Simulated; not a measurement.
# BeP6: a trial structure relaxed

Aim: relax a trial structure of BeP6 and see where it ends.

Computed with an electronic-structure code (DFT PBE, scalar-relativistic, plane waves, PAW, unless a step's input says otherwise).

## Step 1: The structure to begin with

It takes space group Fm-3m (No. 225, cubic). Conventional cell: a = 8.568 Å, b = 8.568 Å, c = 8.568 Å, α = 90.00°, β = 90.00°, γ = 90.00°. Around Be (site symmetry m-3m) lie 6 P at 2.14 Å. P (site symmetry 4mm) is surrounded by 1 Be at 2.14 Å.

Coordinates:

```
CELL_PARAMETERS angstrom
0.00000 4.28400 4.28400
4.28400 0.00000 4.28400
4.28400 4.28400 0.00000
ATOMIC_POSITIONS crystal
Be 0.00000 0.00000 0.00000
P 0.75000 0.25000 0.25000
P 0.25000 0.75000 0.75000
P 0.25000 0.75000 0.25000
P 0.75000 0.25000 0.75000
P 0.25000 0.25000 0.75000
P 0.75000 0.75000 0.25000
```

Recipe of the guess: ordered vacancies on the cation sites of rhenium trioxide (Fm-3m, No. 225). Lengths come from tabulated atomic sizes and are only a guess.

## Step 2: A first look at the guess

The input, input.yaml:

```yaml
crystal:
  lattice:
    - [0.0, 4.284, 4.284]
    - [4.284, 0.0, 4.284]
    - [4.284, 4.284, 0.0]
  atoms:
    - { symbol: Be, position: [0.0, 0.0, 0.0] }
    - { symbol: P, position: [0.75, 0.25, 0.25] }
    - { symbol: P, position: [0.25, 0.75, 0.75] }
    - { symbol: P, position: [0.25, 0.75, 0.25] }
    - { symbol: P, position: [0.75, 0.25, 0.75] }
    - { symbol: P, position: [0.25, 0.25, 0.75] }
    - { symbol: P, position: [0.75, 0.75, 0.25] }
basis:
  ecutwfc: 420
kpoints:
  mp_grid: { grid: [4, 4, 4] }
hamiltonian:
  xc: pbe
scf:
  occupations: { method: gaussian, width: 0.1 }
  lower_state_search: "off"
output:
  forces: true
  stress: true
  eigenvalues: true
```

Started as:

```sh
$ dft run input.yaml --threads 1 --pin off --max-ram 2048MiB --backend cpu --events-out ev --progress --plain --runs-dir out
```

The log of the run, cut to the lines that bear on the results:

```text
[...]
SCF converged after 6 iterations
Free energy (F): -4619.757936 eV
[...]
E sigma→0 (E₀):  -4619.745997 eV
Entropy (-TS):   -0.023877 eV (-3.411 meV/atom)
Fermi energy:    4.435895 eV
[...]
--- Forces (eV/Å), atoms counted from 1 ---
  atom   1  Be     0.00000000    -0.00000000    -0.00000000
  atom   2  P      1.21635242     0.00000000     0.00000000
  atom   3  P     -1.21635242    -0.00000000     0.00000000
  atom   4  P     -0.00000000     1.21635242     0.00000000
  atom   5  P      0.00000000    -1.21635242     0.00000000
  atom   6  P      0.00000000     0.00000000     1.21635242
  atom   7  P      0.00000000     0.00000000    -1.21635242
[...]
--- Stress (GPa, compression-positive) ---
       -8.334708       0.000000       0.000000
        0.000000      -8.334708      -0.000000
        0.000000      -0.000000      -8.334708
  P = ⅓ Tr σ = -8.3347 GPa (-83.347 kbar)
--- Band table (eV; the first three rows and the last of 8) ---
  k-point 0: bands = ["-8.3582", "-5.3303", "-5.3303", "-5.3303", "-3.3742", "-3.3742", "-2.2844", "0.1140", "0.1140", "0.1140", "0.6807", "0.6807", "0.6807", "5.3545", "5.3545", "5.3545", "6.6168", "6.6292", "6.6292", "6.6292", "7.1397", "7.1397", "7.7137"]
[...]
```

Run time: 2.4 s. Hardware: 1 thread of Intel Xeon Platinum 8259CL at 2.50GHz (Skylake/Cascade Lake), shared host; peak memory 0.52 GiB.

Read-out: pressure -8.3 GPa, largest force 1.22 eV/Å, gap on this mesh none (metal). A cheap, loose relaxation comes first.

(Part 1 of 3 ends here.)
